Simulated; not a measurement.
# Ti2RuO6: further runs on a relaxed guess, part 2 of 4

Aim: for this structure of Ti2RuO6, see whether it has a gap, which orbitals make up the states near it and how charge is shared, tighten the relaxation and test it by its phonons.

DFT PBE, scalar-relativistic, plane waves, PAW.

### Step 4. Relaxing to 0.001 eV/Å, on the response runs' mesh and smearing

input.yaml reads:

```yaml
crystal:
  lattice:
    - [4.8494949014, -2.8781784092, -0.0410284659]
    - [4.8494949014, 2.8781784092, -0.0410284659]
    - [-0.1229144855, 0.0, 6.3074111185]
  atoms:
    - { symbol: Ti, position: [0.4787639016, 0.9947466028, 0.1638993311] }
    - { symbol: Ti, position: [0.0052533972, 0.5212360984, 0.8361006689] }
    - { symbol: Ru, position: [0.5069193437, 0.4930806563, 0.5] }
    - { symbol: O, position: [0.1870664116, 0.2370617887, 0.0163037313] }
    - { symbol: O, position: [0.5740330418, 0.1695871695, 0.3669719884] }
    - { symbol: O, position: [0.2522702384, 0.5976573765, 0.7101799557] }
    - { symbol: O, position: [0.8304128305, 0.4259669582, 0.6330280116] }
    - { symbol: O, position: [0.4023426235, 0.7477297616, 0.2898200443] }
    - { symbol: O, position: [0.7629382113, 0.8129335884, 0.9836962687] }
basis:
  ecutwfc: 420
kpoints:
  mp_grid: { grid: [8, 8, 6] }
hamiltonian:
  xc: pbe
scf:
  occupations: { method: gaussian, width: 0.01 }
output:
  forces: true
  stress: true
  eigenvalues: true
relax:
  adjacent_minimum: "off"
  f_tol: 0.001
  max_steps: 60
  cell: { stress_tol: 0.01 }
```

On the command line:

```
> dft run input.yaml --threads 4 --pin off --max-ram 8192MiB --backend cpu --events-out ev --progress --plain --runs-dir out
```

Log:

```text
Warning: RAYON_NUM_THREADS=4 ignored (pool sized by the plan → 4); use --threads N
Engine: dft, aarch64-unknown-linux-gnu
Pseudopotentials: kind: paw
Pseudopotential: Ti, paw, valence charge 12, recommended cutoff 420 eV (normal), Ti.paw
Pseudopotential: Ru, paw, valence charge 16, recommended cutoff 420 eV (normal), Ru.paw
Pseudopotential: O, paw, valence charge 6, recommended cutoff 420 eV (normal), O.paw
Functional definition: PBE
  parameter kappa = 0.804
  parameter beta = 0.06672455060314922
  exchange = pbe_x(kappa = kappa, mu = beta*pi^2/3)
  correlation = pbe_c(beta = beta)
Crystal: 9 atoms, lattice volume = 176.045 Å³
Basis set: ecut = 420 eV, 3455 PW (Γ), exchange–correlation on 80×80×90 points (8 copies of the dense FFT grid, shifted against one another)
Bands: 47, of which v1, the nominal top of the filled ones, is band 38 counted from 1 (37 counted from 0)
Symmetry: 2 space group operations
Space group: C2 (ITA 5), of the structure as read, at distance tolerance 5.6e-5 Å
k-points: 114 of 384 (time reversal used)
Non-local potential: Ti, projectors of the file, l = 0: 3, l = 1: 2, l = 2: 3, l = 3: 1
Non-local potential: Ru, projectors of the file, l = 0: 3, l = 1: 2, l = 2: 2, l = 3: 1
Non-local potential: O, projectors of the file, l = 0: 2, l = 1: 2, l = 2: 1
PAW form: soft (Blöchl's): semilocal exchange-correlation on the pseudo side does not see the compensation charge
PAW one-centre angular grid: Ti, 590 points (default); XC on 64 Gauss nodes
PAW one-centre angular grid: Ru, 590 points (default); XC on 64 Gauss nodes
PAW one-centre angular grid: O, 110 points (default); XC on 64 Gauss nodes
Initial density: superposition of atomic densities (neutral atoms: chi_scale 0, normalization atom), corrected by the library's trained network
Initial wavefunctions: pseudopotential atomic-orbital guess
Functional: x = pbe(κ = 0.804, μ = 0.2195149727645171), c = pbe(β = 0.06672455060314922)
SCF iter   1: F=—  HF=-14286.692722 eV  |F-HF|=—  |Δ(HF+E_count)|=         —  Δρ=1.34e-2  dr2=1.01e-1  ethr=1.77e-3  ⟨swp⟩=5.0  Hψ=19743  notcnv=0
preconditioner: auto → Resta (q_TF=auto, 2.372 Å⁻¹)  ε∞=5.4  [insulator: Δε(μ)=0.234 eV  Ē_g=9.610 eV  σ=0.010 eV  W_gap=1.00  n_scr=34 (ndim 8)  ℏωp=20.2 eV  f_vac=0.338  D(μ)=0.00/eV (n_scr^D=0)  ε∞_Penn≈5.4]
SCF iter   2: F=—  HF=-14286.682281 eV  |F-HF|=—  |Δ(HF+E_count)|=   1.04e-2  Δρ=7.16e-3  dr2=2.57e-2  ethr=1.32e-4  ⟨swp⟩=2.0  Hψ=6920  notcnv=0  defer=376
SCF iter   3: F=—  HF=-14286.681227 eV  |F-HF|=—  |Δ(HF+E_count)|=   1.05e-3  Δρ=3.09e-3  dr2=1.48e-2  ethr=3.38e-5  ⟨swp⟩=2.0  Hψ=8022  notcnv=0  defer=376
SCF iter   4: F=—  HF=-14286.680055 eV  |F-HF|=—  |Δ(HF+E_count)|=   1.17e-3  Δρ=7.89e-4  dr2=1.12e-3  ethr=1.94e-5  ⟨swp⟩=2.0  Hψ=7312  notcnv=0  defer=376
SCF iter   5: F=—  HF=-14286.679979 eV  |F-HF|=—  |Δ(HF+E_count)|=   7.51e-5  Δρ=3.48e-4  dr2=2.43e-4  ethr=1.47e-6  ⟨swp⟩=2.0  Hψ=9484  notcnv=0  defer=376
SCF iter   6: F=—  HF=-14286.680025 eV  |F-HF|=—  |Δ(HF+E_count)|=   4.54e-5  Δρ=2.20e-4  dr2=1.03e-4  ethr=3.20e-7  ⟨swp⟩=2.0  Hψ=7424  notcnv=0  defer=376
SCF iter   7: F=—  HF=-14286.680025 eV  |F-HF|=—  |Δ(HF+E_count)|=   4.74e-7  Δρ=6.66e-5  dr2=1.48e-5  ethr=1.36e-7  ⟨swp⟩=2.0  Hψ=7262  notcnv=0  defer=376
SCF iter   8: F=—  HF=-14286.680126 eV  |F-HF|=—  |Δ(HF+E_count)|=   1.01e-4  Δρ=2.22e-5  dr2=1.96e-6  ethr=1.95e-8  ⟨swp⟩=2.0  Hψ=7069  notcnv=0  defer=376
SCF iter   9: F=—  HF=-14286.680127 eV  |F-HF|=—  |Δ(HF+E_count)|=   1.34e-6  Δρ=1.37e-5  dr2=4.16e-7  ethr=2.58e-9  ⟨swp⟩=2.0  Hψ=7440  notcnv=0  defer=376
SCF iter  10: F=—  HF=-14286.680127 eV  |F-HF|=—  |Δ(HF+E_count)|=   1.21e-7  Δρ=1.22e-5  dr2=2.57e-7  ethr=1.32e-10  ⟨swp⟩=9.6  Hψ=20577  notcnv=0
SCF iter  11: F=-14286.680127 eV  HF=-14286.680127 eV  |F-HF|=5.71e-10  |Δ(HF+E_count)|=   2.06e-9  Δρ=4.04e-6  dr2=2.57e-8  ethr=1.32e-10  ⟨swp⟩=2.6  Hψ=17552  notcnv=0
SCF 1 converged in 11 iterations: F = -14286.680127 eV  dr2 = 2.57e-8
relax step   1: F+E_penalty+E_count = -14286.68012738 eV  Δ(F+E_penalty+E_count) = +0.000e0 eV  max|allowed force component| = 5.947e-3 eV/Å  Δτ_max = 0.0000 Å  P = -0.012 GPa  Ω = 176.045 Å³  (11 SCF iters, dr2 threshold 1.00e-7 eV, accepted)
Crystal: 9 atoms, lattice volume = 176.038 Å³
Initial density: handed on by an earlier stage of this run
Initial wavefunctions: those handed on with the density
iter 1 solved again at ethr=6.69e-9 eV; its pass at ethr=3.10e-3 eV (dr2=5.09e-6 eV) is discarded
SCF iter   1: F=—  HF=-14286.680110 eV  |F-HF|=—  |Δ(HF+E_count)|=         —  Δρ=6.83e-5  dr2=4.59e-6  ethr=6.69e-9  ⟨swp⟩=2.0  Hψ=24232  notcnv=0
preconditioner: auto → Resta (q_TF=auto, 2.372 Å⁻¹)  ε∞=5.4  [insulator: Δε(μ)=0.213 eV  Ē_g=9.608 eV  σ=0.010 eV  W_gap=1.00  n_scr=34 (ndim 8)  ℏωp=20.2 eV  f_vac=0.338  D(μ)=0.00/eV (n_scr^D=0)  ε∞_Penn≈5.4]
SCF iter   2: F=—  HF=-14286.680156 eV  |F-HF|=—  |Δ(HF+E_count)|=   4.62e-5  Δρ=3.79e-5  dr2=1.40e-6  ethr=6.03e-9  ⟨swp⟩=2.0  Hψ=7635  notcnv=0
SCF iter   3: F=—  HF=-14286.680156 eV  |F-HF|=—  |Δ(HF+E_count)|=   2.66e-8  Δρ=2.10e-5  dr2=6.76e-7  ethr=1.84e-9  ⟨swp⟩=2.0  Hψ=7638  notcnv=0
SCF iter   4: F=—  HF=-14286.680156 eV  |F-HF|=—  |Δ(HF+E_count)|=   1.56e-8  Δρ=5.42e-6  dr2=5.94e-8  ethr=8.89e-10  ⟨swp⟩=2.0  Hψ=6922  notcnv=0
SCF iter   5: F=—  HF=-14286.680156 eV  |F-HF|=—  |Δ(HF+E_count)|=   3.08e-9  Δρ=3.48e-6  dr2=2.08e-8  ethr=7.82e-11  ⟨swp⟩=2.0  Hψ=7523  notcnv=0
SCF iter   6: F=—  HF=-14286.680156 eV  |F-HF|=—  |Δ(HF+E_count)|=   3.26e-9  Δρ=1.47e-6  dr2=4.08e-9  ethr=2.74e-11  ⟨swp⟩=2.0  Hψ=6636  notcnv=0
SCF iter   7: F=-14286.680156 eV  HF=-14286.680156 eV  |F-HF|=6.42e-10  |Δ(HF+E_count)|=   1.98e-9  Δρ=8.65e-7  dr2=1.37e-9  ethr=2.91e-12  ⟨swp⟩=4.0  Hψ=16758  notcnv=0
SCF 2 converged in 7 iterations: F = -14286.680156 eV  dr2 = 1.37e-9
relax step   2: F+E_penalty+E_count = -14286.68015592 eV  Δ(F+E_penalty+E_count) = -2.854e-5 eV  max|allowed force component| = 4.331e-3 eV/Å  Δτ_max = 0.0008 Å  P = -0.005 GPa  Ω = 176.038 Å³  energy of the carried Pulay correction = +1.708e-5 eV  (7 SCF iters, dr2 threshold 2.21e-9 eV, accepted)
Crystal: 9 atoms, lattice volume = 176.050 Å³
iter 1 solved again at ethr=7.29e-8 eV; its pass at ethr=3.10e-3 eV (dr2=5.54e-5 eV) is discarded
SCF iter   1: F=—  HF=-14286.680050 eV  |F-HF|=—  |Δ(HF+E_count)|=         —  Δρ=2.85e-4  dr2=5.40e-5  ethr=7.29e-8  ⟨swp⟩=2.0  Hψ=24253  notcnv=0
preconditioner: auto → Resta (q_TF=auto, 2.372 Å⁻¹)  ε∞=5.4  [insulator: Δε(μ)=0.214 eV  Ē_g=9.609 eV  σ=0.010 eV  W_gap=1.00  n_scr=34 (ndim 8)  ℏωp=20.2 eV  f_vac=0.338  D(μ)=0.00/eV (n_scr^D=0)  ε∞_Penn≈5.4]
SCF iter   2: F=—  HF=-14286.680100 eV  |F-HF|=—  |Δ(HF+E_count)|=   5.01e-5  Δρ=1.49e-4  dr2=1.67e-5  ethr=7.11e-8  ⟨swp⟩=2.1  Hψ=7686  notcnv=0
SCF iter   3: F=—  HF=-14286.680100 eV  |F-HF|=—  |Δ(HF+E_count)|=   5.96e-7  Δρ=8.85e-5  dr2=1.40e-5  ethr=2.20e-8  ⟨swp⟩=2.0  Hψ=7662  notcnv=0
SCF iter   4: F=—  HF=-14286.680095 eV  |F-HF|=—  |Δ(HF+E_count)|=   5.03e-6  Δρ=1.74e-5  dr2=6.04e-7  ethr=1.84e-8  ⟨swp⟩=2.0  Hψ=7531  notcnv=0
SCF iter   5: F=—  HF=-14286.680149 eV  |F-HF|=—  |Δ(HF+E_count)|=   5.42e-5  Δρ=1.33e-5  dr2=3.64e-7  ethr=7.95e-10  ⟨swp⟩=2.0  Hψ=7637  notcnv=0
SCF iter   6: F=—  HF=-14286.680149 eV  |F-HF|=—  |Δ(HF+E_count)|=   6.98e-9  Δρ=4.23e-6  dr2=3.49e-8  ethr=4.79e-10  ⟨swp⟩=2.1  Hψ=6999  notcnv=0
SCF iter   7: F=—  HF=-14286.680149 eV  |F-HF|=—  |Δ(HF+E_count)|=   1.50e-8  Δρ=2.60e-6  dr2=1.35e-8  ethr=4.59e-11  ⟨swp⟩=2.0  Hψ=7861  notcnv=0
SCF iter   8: F=—  HF=-14286.680149 eV  |F-HF|=—  |Δ(HF+E_count)|=   2.60e-9  Δρ=6.97e-7  dr2=1.21e-9  ethr=1.78e-11  ⟨swp⟩=2.0  Hψ=6769  notcnv=0
SCF iter   9: F=-14286.680149 eV  HF=-14286.680149 eV  |F-HF|=6.75e-10  |Δ(HF+E_count)|=   1.29e-9  Δρ=7.44e-7  dr2=1.03e-9  ethr=1.54e-12  ⟨swp⟩=4.0  Hψ=16758  notcnv=0
SCF 3 converged in 9 iterations: F = -14286.680149 eV  dr2 = 1.03e-9
relax step   3: F+E_penalty+E_count = -14286.68014883 eV  Δ(F+E_penalty+E_count) = +7.087e-6 eV  max|allowed force component| = 2.270e-3 eV/Å  Δτ_max = 0.0035 Å  P = +0.004 GPa  Ω = 176.050 Å³  energy of the carried Pulay correction = -1.209e-5 eV  (9 SCF iters, dr2 threshold 1.17e-9 eV, accepted)
[... 13 lines left out ...]
relax step   4: F+E_penalty+E_count = -14286.68012338 eV  Δ(F+E_penalty+E_count) = +2.545e-5 eV  max|allowed force component| = 3.975e-3 eV/Å  Δτ_max = 0.0045 Å  P = +0.010 GPa  Ω = 176.066 Å³  energy of the carried Pulay correction = -5.488e-5 eV  (9 SCF iters, dr2 threshold 3.22e-10 eV, accepted)
[... 14 lines left out ...]
relax step   5: F+E_penalty+E_count = -14286.67999461 eV  Δ(F+E_penalty+E_count) = +1.288e-4 eV  max|allowed force component| = 3.008e-3 eV/Å  Δτ_max = 0.0082 Å  P = -0.004 GPa  Ω = 176.125 Å³  energy of the carried Pulay correction = -2.036e-4 eV  (9 SCF iters, dr2 threshold 9.88e-10 eV, accepted)
[... 13 lines left out ...]
relax step   6: F+E_penalty+E_count = -14286.68003810 eV  Δ(F+E_penalty+E_count) = -4.349e-5 eV  max|allowed force component| = 3.606e-3 eV/Å  Δτ_max = 0.0035 Å  P = +0.023 GPa  Ω = 176.108 Å³  energy of the carried Pulay correction = -1.618e-4 eV  (9 SCF iters, dr2 threshold 5.65e-10 eV, accepted)
[... 11 lines left out ...]
relax step   7: F+E_penalty+E_count = -14286.67994153 eV  Δ(F+E_penalty+E_count) = +9.657e-5 eV  max|allowed force component| = 7.854e-4 eV/Å  Δτ_max = 0.0006 Å  P = -0.001 GPa  Ω = 176.147 Å³  energy of the carried Pulay correction = -2.620e-4 eV  (7 SCF iters, dr2 threshold 1.56e-9 eV, accepted)
Initial wavefunctions: pseudopotential atomic-orbital guess (no wavefunctions were taken with the density)
iter 1 solved again at ethr=1.17e-7 eV; its pass at ethr=3.10e-3 eV (dr2=8.88e-5 eV) is discarded
SCF iter   1: F=—  HF=-14286.679821 eV  |F-HF|=—  |Δ(HF+E_count)|=         —  Δρ=4.20e-5  dr2=8.26e-8  ethr=1.17e-7  ⟨swp⟩=3.0  Hψ=35695  notcnv=0
SCF iter   2: F=—  HF=-14286.680121 eV  |F-HF|=—  |Δ(HF+E_count)|=   3.00e-4  Δρ=2.12e-5  dr2=2.15e-8  ethr=1.09e-10  ⟨swp⟩=2.3  Hψ=8385  notcnv=0
SCF iter   3: F=—  HF=-14286.680184 eV  |F-HF|=—  |Δ(HF+E_count)|=   6.30e-5  Δρ=3.07e-6  dr2=1.22e-8  ethr=2.83e-11  ⟨swp⟩=2.0  Hψ=8322  notcnv=0
SCF iter   4: F=—  HF=-14286.680185 eV  |F-HF|=—  |Δ(HF+E_count)|=   2.87e-7  Δρ=4.04e-7  dr2=2.06e-10  ethr=1.61e-11  ⟨swp⟩=2.0  Hψ=7639  notcnv=0
SCF iter   5: F=—  HF=-14286.680185 eV  |F-HF|=—  |Δ(HF+E_count)|=   3.26e-9  Δρ=1.83e-7  dr2=7.34e-11  ethr=1.00e-12  ⟨swp⟩=2.2  Hψ=6459  notcnv=0
SCF iter   6: F=—  HF=-14286.680185 eV  |F-HF|=—  |Δ(HF+E_count)|=  1.46e-11  Δρ=9.90e-8  dr2=2.19e-11  ethr=1.00e-12  ⟨swp⟩=1.0  Hψ=5358  notcnv=0
SCF iter   7: F=—  HF=-14286.680185 eV  |F-HF|=—  |Δ(HF+E_count)|=  1.49e-10  Δρ=4.52e-8  dr2=5.19e-12  ethr=1.00e-12  ⟨swp⟩=1.0  Hψ=5358  notcnv=0
SCF iter   8: F=-14286.680185 eV  HF=-14286.680185 eV  |F-HF|=1.82e-12  |Δ(HF+E_count)|=  2.36e-11  Δρ=2.72e-8  dr2=1.88e-12  ethr=1.00e-12  ⟨swp⟩=5.0  Hψ=20765  notcnv=0
SCF 8 converged in 8 iterations: F = -14286.680185 eV  dr2 = 1.88e-12
relax step   8: F+E_penalty+E_count = -14286.68018459 eV  Δ(F+E_penalty+E_count) = -2.431e-4 eV  max|allowed force component| = 7.948e-4 eV/Å  Δτ_max = 0.0000 Å  P = +0.002 GPa  Ω = 176.147 Å³  stress off target by 9.67e-3 GPa  SCF on the basis re-selected at this cell (its energy is not comparable with the rows above)  (8 SCF iters)
basis re-selected at this cell: Δ(F+E_penalty+E_count) = -2.431e-4 eV, ΔP = +0.003 GPa vs the last step (what re-selecting the basis moved, of the pressure what is left beyond the Pulay correction that the steps carried, after the strain that the cell walked since its last selection, with what the two solves' SCF thresholds leave and, on support functions, any second-order correction that the steps lacked; it is no measure of the basis error at this ecutwfc). This SCF's stress stands 9.67e-3 GPa from its target on what of the cell is left free (relax.cell.stress_tol is 1.00e-2 GPa) and its largest allowed force component is 7.95e-4 eV/Å (relax.f_tol is 1.00e-3 eV/Å): within both
SCF converged after 8 iterations
Free energy (F): -14286.680185 eV
Harris-Foulkes:  -14286.680185 eV  (|F-HF|=1.82e-12)
Internal energy: -14286.680185 eV  (E = F + TS)
E sigma→0 (E₀):  -14286.680185 eV
Fermi energy:    4.031395 eV
--- Per-component energies (eV) ---
  E_band       = -1144.558298
  E_kinetic    = 2099.068765
  E_local      = -9315.666951  (includes V_loc(G=0)·N_el)
  E_nonlocal   = 642.133705
  E_hartree    = 3620.676562
  E_xc         = -822.314387
  E_vxc        = -1039.420420  (∫ρ·V_xc dr)
  E_paw        = -6500.947092  (= ΣΔE_a)
  E_vpaw       = -772.040968  (= ΣTr[D̂ρ^β])
  E_aug_tail   = 0.014410  (compensation charges beyond the density's cutoff)
  E_ewald      = -4009.645197
  E_smearing   = -0.000000  (= −TS)
  E_closure    = 0.000000  (closes the sum)
  Σ components = -14286.680185   (vs F -14286.680185, Δ=0.00e0)
--- Forces (eV/Å), atoms counted from 1 ---
  atom   1  Ti     0.00078303     0.00026083     0.00079481
  atom   2  Ti    -0.00078303     0.00026083    -0.00079481
  atom   3  Ru    -0.00000000     0.00044122     0.00000000
  atom   4  O      0.00002034     0.00004751     0.00006914
  atom   5  O     -0.00018346    -0.00017791    -0.00030934
  atom   6  O      0.00027255    -0.00035001    -0.00058929
  atom   7  O      0.00018346    -0.00017791     0.00030934
  atom   8  O     -0.00027255    -0.00035001     0.00058929
  atom   9  O     -0.00002034     0.00004751    -0.00006914
  max |Σ_I F_I| component: 2.08e-6 eV/Å
--- Stress (GPa, compression-positive) ---
        0.001592       0.000000      -0.009323
        0.000000       0.005062       0.000000
       -0.009323       0.000000      -0.001090
  P = ⅓ Tr σ = 0.0019 GPa (0.019 kbar)
--- Band table (eV; the first three rows and the last of 114) ---
  k-point 0: bands = ["-70.3993", "-53.6374", "-53.6321", "-40.5219", "-40.4448", "-40.3655", "-30.0914", "-30.0641", "-30.0196", "-30.0110", "-29.9752", "-29.9432", "-15.0315", "-14.7027", "-14.5884", "-14.5764", "-14.0511", "-13.7865", "-2.7685", "-2.6255", "-2.5174", "-2.0659", "-1.8378", "-1.6187", "-1.2041", "-1.1324", "-0.8687", "-0.3232", "-0.0563", "0.2241", "0.2636", "0.3134", "0.4140", "0.7430", "0.8027", "1.2629", "3.1742", "3.6954", "4.2235", "4.6495", "4.9609", "5.6841", "5.9161", "6.5288", "6.7049", "7.0453", "7.1977"]
  k-point 1: bands = ["-70.3993", "-53.6374", "-53.6321", "-40.5219", "-40.4448", "-40.3655", "-30.0914", "-30.0640", "-30.0197", "-30.0110", "-29.9754", "-29.9432", "-15.0190", "-14.7196", "-14.5891", "-14.5757", "-14.0467", "-13.7865", "-2.7681", "-2.6396", "-2.5144", "-2.0629", "-1.8383", "-1.5867", "-1.2002", "-1.1478", "-0.8145", "-0.3693", "-0.0851", "-0.0056", "0.1361", "0.3652", "0.6437", "0.7544", "0.9066", "1.2994", "3.2242", "3.6031", "4.2188", "4.5734", "4.8691", "5.6546", "5.9561", "6.5955", "6.8536", "7.1098", "7.1605"]
  k-point 2: bands = ["-70.3993", "-53.6374", "-53.6321", "-40.5219", "-40.4448", "-40.3655", "-30.0914", "-30.0637", "-30.0197", "-30.0109", "-29.9756", "-29.9432", "-14.9889", "-14.7582", "-14.5903", "-14.5744", "-14.0383", "-13.7865", "-2.7681", "-2.6642", "-2.5090", "-2.0639", "-1.8327", "-1.5113", "-1.1919", "-1.1769", "-0.6923", "-0.4399", "-0.3543", "-0.0633", "0.0601", "0.3330", "0.6620", "0.9758", "1.0910", "1.3722", "3.3272", "3.4378", "4.1738", "4.4318", "4.7007", "5.6047", "6.0278", "6.7402", "7.0009", "7.2179", "7.3750"]
  k-point 113: bands = ["-70.3992", "-53.6374", "-53.6321", "-40.5219", "-40.4448", "-40.3655", "-30.0915", "-30.0636", "-30.0199", "-30.0113", "-29.9754", "-29.9434", "-14.8343", "-14.7585", "-14.7440", "-14.5652", "-14.0377", "-13.7923", "-2.8068", "-2.5787", "-2.4849", "-2.0795", "-1.7083", "-1.3640", "-1.2402", "-0.8926", "-0.7598", "-0.6341", "-0.5205", "-0.3868", "0.0476", "0.2443", "0.4360", "0.6979", "0.9239", "1.2539", "3.5002", "3.9242", "4.9188", "4.9485", "5.3021", "5.6210", "5.7717", "6.4775", "6.7303", "7.0135", "7.1474"]
--- Relaxed structure (7 steps of the walk, 7 accepted, 1 SCFs on fresh bases) ---
  F+E_penalty+E_count = -14286.68018459 eV   max|allowed force component| = 7.948e-4 eV/Å   (the final SCF, on the basis selected at the relaxed cell)
  cell:  # Å, volume = 176.1474 Å³
    - [4.849537463143159, -2.879663533117263, -0.04614093622080373]
    - [4.849537463143159, 2.879663533117263, -0.04614093622080373]
    - [-0.12956033908218975, 1.2258390392227734e-19, 6.307963187324025]
  atoms:
    - { symbol: Ti, position: [0.47908200039861715, 0.9939750015704798, 0.16394532783374136] }
    - { symbol: Ti, position: [0.006024998429520281, 0.5209179996013829, 0.836054672166259] }
    - { symbol: Ru, position: [0.505850052693825, 0.4941499473061749, 0.5000000000000001] }
    - { symbol: O, position: [0.18941005178561082, 0.23480719214857454, 0.013840532773916295] }
    - { symbol: O, position: [0.5721958749421878, 0.17049557860354864, 0.36743284455417125] }
    - { symbol: O, position: [0.25171513118758754, 0.5989753390852254, 0.7103320283935673] }
    - { symbol: O, position: [0.8295044213964513, 0.4278041250578122, 0.632567155445829] }
    - { symbol: O, position: [0.4010246609147746, 0.7482848688124125, 0.2896679716064328] }
    - { symbol: O, position: [0.7651928078514256, 0.8105899482143892, 0.986159467226084] }
```

It took 3.1 min on 4 threads of Arm Neoverse V2, shared host; peak memory 0.99 GiB.

Step by step:

| step | E - E(step 1) (eV/cell) | largest force component (eV/Å) | pressure (GPa) | volume (Å³) |
| --- | --- | --- | --- | --- |
| 1 | 0.0000 | 0.0059 | -0.01 | 176.04 |
| 2 | 0.0000 | 0.0043 | 0.00 | 176.04 |
| 3 | 0.0000 | 0.0023 | 0.00 | 176.05 |
| 4 | 0.0000 | 0.0040 | 0.01 | 176.07 |
| 5 | 0.0001 | 0.0030 | 0.00 | 176.12 |
| 6 | 0.0001 | 0.0036 | 0.02 | 176.11 |
| 7 | 0.0002 | 0.0008 | 0.00 | 176.15 |
| 8 | -0.0001 | 0.0008 | 0.00 | 176.15 |

Step 1 is the start. Step 8 repeats the geometry before it on a plane-wave basis chosen anew for that cell, so its energy need not be comparable with the rows above.

Lengths and angles in the start's conventional setting:

|  | before | after | change |
| --- | --- | --- | --- |
| a (Å) | 9.699 | 9.700 | 0.0 % |
| b (Å) | 5.756 | 5.759 | +0.1 % |
| c (Å) | 6.309 | 6.309 | 0.0 % |
| β (°) | 91.60 | 91.72 | +0.1 % |
| volume (Å³/atom) | 19.56 | 19.57 | +0.1 % |
| shortest distance (Å) | 1.809 | 1.809 | 0.0 % |
| space group (0.01 Å) | C2 | C2 | same |

The run keeps the 2 symmetry operations of the start, so it could not have lowered the symmetry.

[end of part 2 of 4]
